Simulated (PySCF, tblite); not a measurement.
# CH₃Br₃Si: bond homolysis, part 2 of 4

tblite 0.8.0 and PySCF 2.14.0. Atoms count from 0. Earlier steps stand in the parts before.

## Step 12: Geometry optimisation at PBE0-D3(BJ)/def2-SVP

This step treats CBr3 radical, labelled `Br[C](Br)Br` (the label fixes atoms and charge, not where charge and spin sit).

The job: settings as JSON, then the geometry in Å.

```
{"job": {"xc": "PBE0", "basis": "def2-SVP", "d3": "d3bj", "grid": 1, "kind": "geom"}, "charge": 0, "multiplicity": 2}
C     -0.982617     0.426780    -0.133538
Br    -1.632010    -0.514717    -1.623658
Br    -0.557536     2.234919    -0.414914
Br    -1.770947     0.009464     1.519792
```

The program printed:

```text
step   0  E = -7758.60786393  max force = 0.007523
step   1  E = -7758.60857150  max force = 0.001732
step   2  E = -7758.60857682  max force = 0.002829
step   3  E = -7758.60867710  max force = 0.000156
step   4  E = -7758.60867739  max force = 0.000064
optimisation converged
```

Wall time 47 s (1 thread of Arm Neoverse V2, shared host).

The steps of the relaxation:

| step | energy from step 0 (eV) | largest force component (eV/Å) |
| --- | --- | --- |
| 0 | 0.0000 | 0.3868 |
| 1 | -0.0193 | 0.0891 |
| 2 | -0.0194 | 0.1455 |
| 3 | -0.0221 | 0.0080 |
| 4 | -0.0221 | 0.0033 |

Distances of close pairs at the start and the end, largest changes first:

| bond | before (Å) | after (Å) | change (Å) |
| --- | --- | --- | --- |
| C0–Br2 | 1.879 | 1.861 | -0.017 |
| C0–Br1 | 1.878 | 1.861 | -0.017 |
| C0–Br3 | 1.879 | 1.861 | -0.017 |

The next job starts from the end point, and lists it.

| at the end point | value |
| --- | --- |
| point group (found at 0.08 Å tolerance) | C3v |
| rotational constants (GHz, main isotopes) | 1.254, 1.253, 0.628 |
| dipole moment (D) | 0.28 |
| ⟨S²⟩ | 0.755 |

## Step 13: Single point (CBr₃ radical): M06-2X/def2-TZVP

Geometry: PBE0-D3(BJ)/def2-SVP.

The job: settings as JSON, then the geometry in Å.

```
{"job": {"kind": "sp", "xc": "M06-2X", "basis": "def2-TZVP", "grid": 3}, "charge": 0, "multiplicity": 2}
C     -1.065798     0.459231    -0.133330
Br    -2.078523    -0.720421     0.890120
Br    -1.111313     0.279254    -1.985478
Br    -0.687843     2.138017     0.576597
```

The program printed:

```text
coarse grid: 27176 points
cycle   1  E = -7760.5346176876  dE = -2.596e+00  |g| = 3.974e-01  |ddm| = 1.668e+00
cycle   2  E = -7760.4315639065  dE =  1.031e-01  |g| = 6.205e-01  |ddm| = 6.881e-01
cycle   3  E = -7760.6097018238  dE = -1.781e-01  |g| = 7.907e-02  |ddm| = 3.958e-01
cycle   4  E = -7760.6115820636  dE = -1.880e-03  |g| = 2.416e-02  |ddm| = 6.994e-02
cycle   5  E = -7760.6122973021  dE = -7.152e-04  |g| = 7.410e-03  |ddm| = 5.325e-02
cycle   6  E = -7760.6125284710  dE = -2.312e-04  |g| = 3.199e-03  |ddm| = 4.236e-02
cycle   7  E = -7760.6125697836  dE = -4.131e-05  |g| = 1.413e-03  |ddm| = 1.995e-02
cycle   8  E = -7760.6125739957  dE = -4.212e-06  |g| = 4.492e-04  |ddm| = 6.294e-03
final grid: 75392 points
cycle   9  E = -7760.6132356897  dE = -2.887e-06  |g| = 4.983e-04  |ddm| = 4.861e-03
cycle  10  E = -7760.6132357411  dE = -5.134e-08  |g| = 5.120e-04  |ddm| = 8.404e-04
cycle  11  E = -7760.6132358647  dE = -1.236e-07  |g| = 1.448e-04  |ddm| = 4.132e-04
cycle  12  E = -7760.6132358787  dE = -1.408e-08  |g| = 5.337e-05  |ddm| = 1.613e-04
cycle  13  E = -7760.6132358819  dE = -3.161e-09  |g| = 1.354e-05  |ddm| = 9.243e-05
converged SCF energy = -7760.6132358819
```

Run time: 22 s. Hardware: 1 thread of Arm Neoverse V2, shared host; peak memory 0.75 GiB.

## Step 14: Geometry optimisation with GFN2-xTB

This step treats CH₂Br₃Si radical, labelled `[SiH2]C(Br)(Br)Br` (the label fixes atoms and charge, not where charge and spin sit).

The job: settings as JSON, then the geometry in Å.

```
{"job": {"kind": "relax", "xc": "GFN2-xTB", "basis": "xTB"}, "charge": 0, "multiplicity": 2}
Si     0.952900    -0.406500     0.097900
C     -0.822800     0.361700    -0.124700
Br    -1.668200    -0.506000    -1.608500
Br    -0.644300     2.274800    -0.437300
Br    -1.827300     0.028200     1.534800
H      1.571700     0.265800     1.258100
H      1.691100    -0.133100    -1.165100
```

The program printed:

```text
step      E/eV     max force
  0    -464.04659    0.859
  1    -464.07505    0.627
  2    -464.10425    0.301
  3    -464.10748    0.254
  4    -464.11602    0.141
  5    -464.11747    0.130
  6    -464.11897    0.100
  7    -464.11968    0.102
  8    -464.12030    0.096
  9    -464.12069    0.071
 10    -464.12097    0.050
 11    -464.12119    0.054
 12    -464.12141    0.052
 13    -464.12163    0.047
 14    -464.12186    0.051
 15    -464.12212    0.067
 16    -464.12243    0.075
 17    -464.12270    0.060
 18    -464.12284    0.026
 19    -464.12288    0.020
 20    -464.12291    0.017
 21    -464.12294    0.023
 22    -464.12298    0.024
 23    -464.12301    0.015
 24    -464.12302    0.012
 25    -464.12303    0.008
```

Relaxation path:

| step | energy from step 0 (eV) | largest force (eV/Å) |
| --- | --- | --- |
| 0 | 0.0000 | 0.8593 |
| 1 | -0.0285 | 0.6274 |
| 2 | -0.0577 | 0.3010 |
| 3 | -0.0609 | 0.2544 |
| 4 | -0.0694 | 0.1409 |
| 5 | -0.0709 | 0.1299 |
| 6 | -0.0724 | 0.1000 |
| 7 | -0.0731 | 0.1025 |
| 8 | -0.0737 | 0.0960 |
| 9 | -0.0741 | 0.0706 |
| 10 | -0.0744 | 0.0501 |
| 11 | -0.0746 | 0.0544 |
| 12 | -0.0748 | 0.0524 |
| 13 | -0.0750 | 0.0466 |
| 14 | -0.0753 | 0.0510 |
| 15 | -0.0755 | 0.0666 |
| 16 | -0.0758 | 0.0754 |
| 17 | -0.0761 | 0.0596 |
| 18 | -0.0763 | 0.0264 |
| 19 | -0.0763 | 0.0202 |
| 20 | -0.0763 | 0.0168 |
| 21 | -0.0764 | 0.0227 |
| 22 | -0.0764 | 0.0237 |
| 23 | -0.0764 | 0.0150 |
| 24 | -0.0764 | 0.0118 |
| 25 | -0.0764 | 0.0079 |

Distances of close pairs at the start and the end, largest changes first:

| bond | before (Å) | after (Å) | change (Å) |
| --- | --- | --- | --- |
| C1–Br3 | 1.947 | 2.023 | +0.076 |
| C1–Br2 | 1.916 | 1.955 | +0.040 |
| Si0–H6 | 1.488 | 1.455 | -0.033 |
| Si0–H5 | 1.477 | 1.455 | -0.021 |
| Si0–C1 | 1.948 | 1.933 | -0.015 |
| C1–Br4 | 1.968 | 1.955 | -0.014 |

The final coordinates are the input of the step that follows.

## Step 15: Vibrational analysis with GFN2-xTB

The job: settings as JSON, then the geometry in Å.

```
{"job": {"kind": "ir", "xc": "GFN2-xTB", "basis": "xTB"}, "charge": 0, "multiplicity": 2}
Si     1.012916    -0.358302     0.093304
C     -0.778901     0.338632    -0.105922
Br    -1.682921    -0.499007    -1.623666
Br    -0.719916     2.331607    -0.446664
Br    -1.820837     0.041973     1.520892
H      1.564040     0.224464     1.307845
H      1.678845    -0.194352    -1.190490
```

The program printed:

```text
mode    cm-1     km/mol
  1      96.6      0.88
  2     100.5      2.67
  3     126.3      3.90
  4     132.6      5.56
  5     172.5      9.90
  6     175.2      0.91
  7     279.0     19.78
  8     406.8     19.71
  9     467.4      9.73
 10     542.6      5.97
 11     590.6     20.43
 12     671.1    108.40
 13     742.9     21.04
 14    2325.6     33.75
 15    2353.8    260.63
ZPE 54.930  H(298)-E 79.603  G(298)-E -41.180 kJ/mol  S 405.11 J/(mol K)
```

Which atoms move in the most intense modes:

| cm⁻¹ | km/mol | atoms |
| --- | --- | --- |
| 172 | 9.9 | Br2 32 %, Br4 31 %, Br3 18 %, Si0 13 % |
| 279 | 19.8 | Si0 51 %, C1 16 %, Br2 11 %, Br4 11 % |
| 407 | 19.7 | C1 87 % |
| 591 | 20.4 | C1 55 %, H5 20 %, H6 20 % |
| 671 | 108.4 | H5 47 %, H6 47 % |
| 743 | 21.0 | C1 82 %, Si0 11 % |
| 2326 | 33.8 | H5 49 %, H6 49 % |
| 2354 | 260.6 | H6 48 %, H5 47 % |

## Step 16: Relaxing the molecule at PBE0-D3(BJ)/def2-SVP

This step treats CH2Br3Si radical, labelled `[SiH2]C(Br)(Br)Br` (the label fixes atoms and charge, not where charge and spin sit).

The job, as its differences from that of step 15:

```diff
@@ -1,2 +1,2 @@
-{"job": {"kind": "ir", "xc": "GFN2-xTB", "basis": "xTB"}, "charge": 0, "multiplicity": 2}
+{"job": {"xc": "PBE0", "basis": "def2-SVP", "d3": "d3bj", "grid": 1, "kind": "geom"}, "charge": 0, "multiplicity": 2}
 Si     1.012916    -0.358302     0.093304
```

The program printed:

```text
step   0  E = -8049.08918791  max force = 0.025682
step   1  E = -8049.09138464  max force = 0.020058
step   2  E = -8049.09277825  max force = 0.004902
step   3  E = -8049.09297419  max force = 0.000912
step   4  E = -8049.09298581  max force = 0.000569
step   5  E = -8049.09298786  max force = 0.000328
optimisation converged
```

It took 1.8 min on 1 thread of Arm Neoverse V2, shared host; peak memory 0.68 GiB.

Along the way:

| step | energy from step 0 (eV) | largest force component (eV/Å) |
| --- | --- | --- |
| 0 | 0.0000 | 1.3206 |
| 1 | -0.0598 | 1.0314 |
| 2 | -0.0977 | 0.2521 |
| 3 | -0.1030 | 0.0469 |
| 4 | -0.1033 | 0.0293 |
| 5 | -0.1034 | 0.0169 |

Distances of close pairs at the start and the end, largest changes first:

| bond | before (Å) | after (Å) | change (Å) |
| --- | --- | --- | --- |
| C1–Br3 | 2.023 | 1.949 | -0.074 |
| Si0–H5 | 1.455 | 1.494 | +0.039 |
| Si0–H6 | 1.455 | 1.494 | +0.038 |
| Si0–C1 | 1.933 | 1.915 | -0.017 |
| C1–Br2 | 1.955 | 1.941 | -0.014 |
| C1–Br4 | 1.955 | 1.941 | -0.014 |

The end geometry stands in the next job.

| at the end point | value |
| --- | --- |
| point group (found at 0.08 Å tolerance) | Cs |
| rotational constants (GHz, main isotopes) | 0.873, 0.868, 0.629 |
| dipole moment (D) | 0.98 |
| ⟨S²⟩ | 0.752 |

## Step 17: Single point (CH2Br3Si radical): M06-2X/def2-TZVP

Geometry: PBE0-D3(BJ)/def2-SVP.

The job: settings as JSON, then the geometry in Å.

```
{"job": {"kind": "sp", "xc": "M06-2X", "basis": "def2-TZVP", "grid": 3}, "charge": 0, "multiplicity": 2}
Si     0.896262    -0.453661     0.108336
C     -0.803413     0.399723    -0.119263
Br    -1.706035    -0.394368    -1.643153
Br    -0.527095     2.303343    -0.434279
Br    -1.854223     0.145616     1.492651
H      1.564534     0.151011     1.299932
H      1.681985    -0.268170    -1.148704
```

The program printed:

```text
coarse grid: 38536 points
cycle   1  E = -8051.1975615522  dE = -2.676e+00  |g| = 4.346e-01  |ddm| = 1.820e+00
cycle   2  E = -8051.0439195845  dE =  1.536e-01  |g| = 7.409e-01  |ddm| = 7.676e-01
cycle   3  E = -8051.2969603704  dE = -2.530e-01  |g| = 7.156e-02  |ddm| = 4.549e-01
cycle   4  E = -8051.2983751639  dE = -1.415e-03  |g| = 2.578e-02  |ddm| = 6.598e-02
cycle   5  E = -8051.2988177105  dE = -4.425e-04  |g| = 4.409e-03  |ddm| = 3.586e-02
cycle   6  E = -8051.2988585714  dE = -4.086e-05  |g| = 1.990e-03  |ddm| = 1.432e-02
cycle   7  E = -8051.2988640892  dE = -5.518e-06  |g| = 6.577e-04  |ddm| = 4.959e-03
final grid: 114192 points
cycle   8  E = -8051.2993618590  dE = -8.782e-06  |g| = 1.433e-03  |ddm| = 9.162e-03
cycle   9  E = -8051.2993616140  dE =  2.450e-07  |g| = 1.648e-03  |ddm| = 2.316e-03
cycle  10  E = -8051.2993628193  dE = -1.205e-06  |g| = 4.439e-04  |ddm| = 1.262e-03
cycle  11  E = -8051.2993629312  dE = -1.120e-07  |g| = 1.058e-04  |ddm| = 3.787e-04
cycle  12  E = -8051.2993629490  dE = -1.780e-08  |g| = 5.165e-05  |ddm| = 2.553e-04
cycle  13  E = -8051.2993629518  dE = -2.728e-09  |g| = 1.345e-05  |ddm| = 9.417e-05
converged SCF energy = -8051.2993629518
```

Run time: 48 s. Hardware: 1 thread of Arm Neoverse V2, shared host; peak memory 1 GiB.

## Step 18: Bond homolysis: M06-2X/def2-TZVP

This step combines the energies above: geometries from PBE0-D3(BJ)/def2-SVP, zero-point and thermal terms from GFN2-xTB.

The job: settings as JSON, then the geometry in Å.

```
{"job": {"kind": "bd", "cap": 8, "geom": {"xc": "PBE0", "basis": "def2-SVP", "d3": "d3bj", "grid": 1}, "level": {"xc": "M06-2X", "basis": "def2-TZVP", "grid": 3}}, "charge": 0, "multiplicity": 1}
Si     0.936695    -0.400334     0.103223
C     -0.812029     0.353029    -0.101719
Br    -1.685626    -0.498351    -1.611693
Br    -0.641803     2.260190    -0.416678
Br    -1.824121     0.032032     1.523480
H      0.774812    -1.861303     0.341092
H      1.582734     0.267573     1.266906
H      1.690710    -0.138933    -1.154065
```

Output (the driver's rows laid out field by field):

```text
homolysis bond by bond, M06-2X/def2-TZVP // PBE0-D3(BJ)/def2-SVP

row 1
  atoms                   1 2
  elements                C Br
  length                  1.9411
  fragments               formula CH3Br2Si, charge 0, multiplicity 2, smiles [SiH3][C](Br)Br, kept yes, pieces 1, point_group Cs, largest_spin C 0.84; formula Br, charge 0, multiplicity 2, smiles [Br], kept yes, pieces 1
  electronic              236.8
  zero_kelvin             232.43
  enthalpy                234.34
  free_energy             187.99

row 2
  atoms                   0 1
  elements                Si C
  length                  1.9151
  fragments               formula H3Si, charge 0, multiplicity 2, smiles [SiH3], kept yes, pieces 1, point_group C3v, largest_spin Si 1.013; formula CBr3, charge 0, multiplicity 2, smiles Br[C](Br)Br, kept yes, pieces 1, point_group C3v, largest_spin C 0.813
  electronic              337.49
  zero_kelvin             325.64
  enthalpy                328.3
  free_energy             277.73

row 3
  atoms                   0 5
  elements                Si H
  length                  1.489
  fragments               formula CH2Br3Si, charge 0, multiplicity 2, smiles [SiH2]C(Br)(Br)Br, kept yes, pieces 1, point_group Cs, largest_spin Si 0.941; formula H, charge 0, multiplicity 2, smiles [H], kept yes, pieces 1
  electronic              393.39
  zero_kelvin             368.36
  enthalpy                374.61
  free_energy             335.73
```

Wall time 6.9 min (1 thread of Arm Neoverse V2, shared host).

Some single points behind these values are not shown above.

Dissociation energies (kJ/mol, gas phase, 298 K for the thermal columns):

| bond | fragments | electronic | enthalpy | free energy |
| --- | --- | --- | --- | --- |
| C1–Br2 | [SiH3][C](Br)Br + [Br] | 236.8 | 234.3 | 188.0 |
| Si0–C1 | [SiH3] + Br[C](Br)Br | 337.5 | 328.3 | 277.7 |
| Si0–H5 | [SiH2]C(Br)(Br)Br + [H] | 393.4 | 374.6 | 335.7 |

## Step 19: Single point (CH₃Br₃Si): M06-L/def2-SVPD

Geometry: PBE0-D3(BJ)/def2-SVP.

The job: settings as JSON, then the geometry in Å.

```
{"job": {"kind": "sp", "xc": "M06-L", "basis": "def2-SVPD", "grid": 3}, "charge": 0, "multiplicity": 1}
Si     0.936695    -0.400334     0.103223
C     -0.812029     0.353029    -0.101719
Br    -1.685626    -0.498351    -1.611693
Br    -0.641803     2.260190    -0.416678
Br    -1.824121     0.032032     1.523480
H      0.774812    -1.861303     0.341092
H      1.582734     0.267573     1.266906
H      1.690710    -0.138933    -1.154065
```

The program printed:

```text
coarse grid: 41008 points
cycle   1  E = -8050.4954752325  dE = -2.917e+00  |g| = 2.464e-01  |ddm| = 3.787e+00
cycle   2  E = -8050.4519832441  dE =  4.349e-02  |g| = 4.665e-01  |ddm| = 1.117e+00
cycle   3  E = -8050.5059825487  dE = -5.400e-02  |g| = 9.995e-02  |ddm| = 6.029e-01
cycle   4  E = -8050.5082588184  dE = -2.276e-03  |g| = 1.266e-02  |ddm| = 1.192e-01
cycle   5  E = -8050.5082776592  dE = -1.884e-05  |g| = 2.730e-03  |ddm| = 2.764e-02
cycle   6  E = -8050.5082792995  dE = -1.640e-06  |g| = 7.703e-04  |ddm| = 8.708e-03
final grid: 124000 points
cycle   7  E = -8050.5173132164  dE = -7.108e-06  |g| = 1.102e-03  |ddm| = 4.115e-02
cycle   8  E = -8050.5173131374  dE =  7.897e-08  |g| = 1.282e-03  |ddm| = 4.768e-03
cycle   9  E = -8050.5173135860  dE = -4.487e-07  |g| = 4.080e-04  |ddm| = 2.034e-03
cycle  10  E = -8050.5173136247  dE = -3.866e-08  |g| = 1.739e-04  |ddm| = 6.841e-04
cycle  11  E = -8050.5173136325  dE = -7.800e-09  |g| = 3.833e-05  |ddm| = 2.908e-04
converged SCF energy = -8050.5173136325
```

It took 24 s on 1 thread of Arm Neoverse V2, shared host; peak memory 0.74 GiB.

## Step 20: Single point (CH₃Br₂Si radical): M06-L/def2-SVPD

Geometry: PBE0-D3(BJ)/def2-SVP.

The job: settings as JSON, then the geometry in Å.

```
{"job": {"kind": "sp", "xc": "M06-L", "basis": "def2-SVPD", "grid": 3}, "charge": 0, "multiplicity": 2}
Si     1.001608    -0.342707     0.200527
C     -0.654738     0.519541     0.173343
Br    -0.865963     2.147642    -0.703517
Br    -2.070940    -0.099472     1.212277
H      0.766615    -1.800580     0.406773
H      1.849610     0.181080     1.315873
H      1.687088    -0.085024    -1.098400
```

The program printed:

```text
coarse grid: 33672 points
cycle   1  E = -5476.7107731524  dE = -1.931e+00  |g| = 1.303e-01  |ddm| = 2.364e+00
cycle   2  E = -5476.7124798819  dE = -1.707e-03  |g| = 1.308e-01  |ddm| = 6.887e-01
cycle   3  E = -5476.7172999006  dE = -4.820e-03  |g| = 6.979e-02  |ddm| = 2.099e-01
cycle   4  E = -5476.7199467087  dE = -2.647e-03  |g| = 2.213e-02  |ddm| = 9.524e-02
cycle   5  E = -5476.7202345428  dE = -2.878e-04  |g| = 4.497e-03  |ddm| = 3.709e-02
cycle   6  E = -5476.7202523729  dE = -1.783e-05  |g| = 1.484e-03  |ddm| = 1.340e-02
cycle   7  E = -5476.7202542141  dE = -1.841e-06  |g| = 6.377e-04  |ddm| = 3.946e-03
final grid: 103576 points
cycle   8  E = -5476.7266588321  dE = -4.765e-06  |g| = 1.098e-03  |ddm| = 1.827e-02
cycle   9  E = -5476.7266576492  dE =  1.183e-06  |g| = 1.811e-03  |ddm| = 4.224e-03
cycle  10  E = -5476.7266595340  dE = -1.885e-06  |g| = 4.580e-04  |ddm| = 2.445e-03
cycle  11  E = -5476.7266596498  dE = -1.158e-07  |g| = 7.266e-05  |ddm| = 6.287e-04
cycle  12  E = -5476.7266596530  dE = -3.229e-09  |g| = 4.556e-05  |ddm| = 2.025e-04
converged SCF energy = -5476.7266596530
```

Run time: 18 s. Hardware: 1 thread of Arm Neoverse V2, shared host; peak memory 0.6 GiB.

## Step 21: Single point (SiH3 radical): M06-L/def2-SVPD

Geometry: PBE0-D3(BJ)/def2-SVP.

The job: settings as JSON, then the geometry in Å.

```
{"job": {"kind": "sp", "xc": "M06-L", "basis": "def2-SVPD", "grid": 3}, "charge": 0, "multiplicity": 2}
Si     0.943525    -0.393987     0.094959
H      0.762698    -1.859885     0.320520
H      1.603801     0.258613     1.265655
H      1.693054    -0.127345    -1.169746
```

The program printed:

```text
coarse grid: 13832 points
cycle   1  E = -291.1282455654  dE = -2.074e-01  |g| = 7.633e-02  |ddm| = 1.227e+00
cycle   2  E = -291.1323533742  dE = -4.108e-03  |g| = 3.917e-02  |ddm| = 2.202e-01
cycle   3  E = -291.1336213904  dE = -1.268e-03  |g| = 1.408e-02  |ddm| = 1.236e-01
cycle   4  E = -291.1337796379  dE = -1.582e-04  |g| = 2.510e-03  |ddm| = 3.361e-02
cycle   5  E = -291.1337852683  dE = -5.630e-06  |g| = 1.007e-03  |ddm| = 7.729e-03
final grid: 48608 points
cycle   6  E = -291.1351070705  dE = -2.542e-06  |g| = 8.482e-04  |ddm| = 7.979e-03
cycle   7  E = -291.1351073140  dE = -2.435e-07  |g| = 6.522e-04  |ddm| = 2.599e-03
cycle   8  E = -291.1351076052  dE = -2.912e-07  |g| = 3.677e-05  |ddm| = 9.424e-04
cycle   9  E = -291.1351076061  dE = -8.963e-10  |g| = 1.942e-05  |ddm| = 1.131e-04
converged SCF energy = -291.1351076061
```

Run time: 1.3 s. Hardware: 1 thread of Arm Neoverse V2, shared host; peak memory 0.6 GiB.

[end of part 2 of 4]
